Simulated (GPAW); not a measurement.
Runs of GPAW 26.7.0 on GaF. Symmetry: Pm-3m, No. 221, cubic system. Conventional cell: a = 3.166 Å, b = 3.166 Å, c = 3.166 Å, α = 90.00°, β = 90.00°, γ = 90.00°. Ga (site symmetry m-3m) has 8 F at 2.74 Å as nearest neighbours. F (site symmetry m-3m) has 8 Ga at 2.74 Å as nearest neighbours. The cell was built by a generator and needn't be a form met in nature.

```tsv
level	gap on the mesh (eV)	pressure (GPa)	relaxed volume (Å³/atom)
RPBE	0.55	0.0	16.31
RPBE+D3(BJ)+ATM	0.72	-0.1	16.69
RPBE+D3	1.63	0.0	(a)
RPBE+D4	(c)	-0.1	(b)
RPBE+D3(BJ)	0.73	-0.1	16.69
```

Alike in all rows: task relaxation of cell and atoms; potentials or basis the program's PAW data sets (release 1.2.1) made for this functional, pw; no spin polarisation; cell relaxed; k mesh 8 × 8 × 8; cutoff (eV) 800; smearing fermi-dirac 0.05 eV.

Question: Fill in the values left out.

Answer: (a) 18.98; (b) 14.96; (c) none.

Caveats: the data sets keep Ga 3d, Li 1s and Be 1s frozen, and some such compounds lay over 1.5 % in volume off other programs; the real-space grid changes only in steps as the cell moves; the volume moved by over 15 % at a fixed basis, so the end points are rough (some runs); pairwise dispersion overbinds metals, which lowers pressure and volume (some runs).

A k mesh can miss the band edges, and the runs leave out spin-orbit coupling on Ga.

Runs at the PBE level aren't shown here.

Cost: 5 timed runs behind this (inputs of 2 atoms) took 42 to 97 s of wall time each (median 74 s), on one thread of Arm Neoverse V1. Of these: RPBE cell relaxation, 42 s; RPBE+D3(BJ) cell relaxation, 74 s; RPBE+D4 cell relaxation, 84 s; RPBE+D3 cell relaxation, 97 s. This isn't a like-for-like benchmark. The hosts were shared with other jobs, which can slow a run.
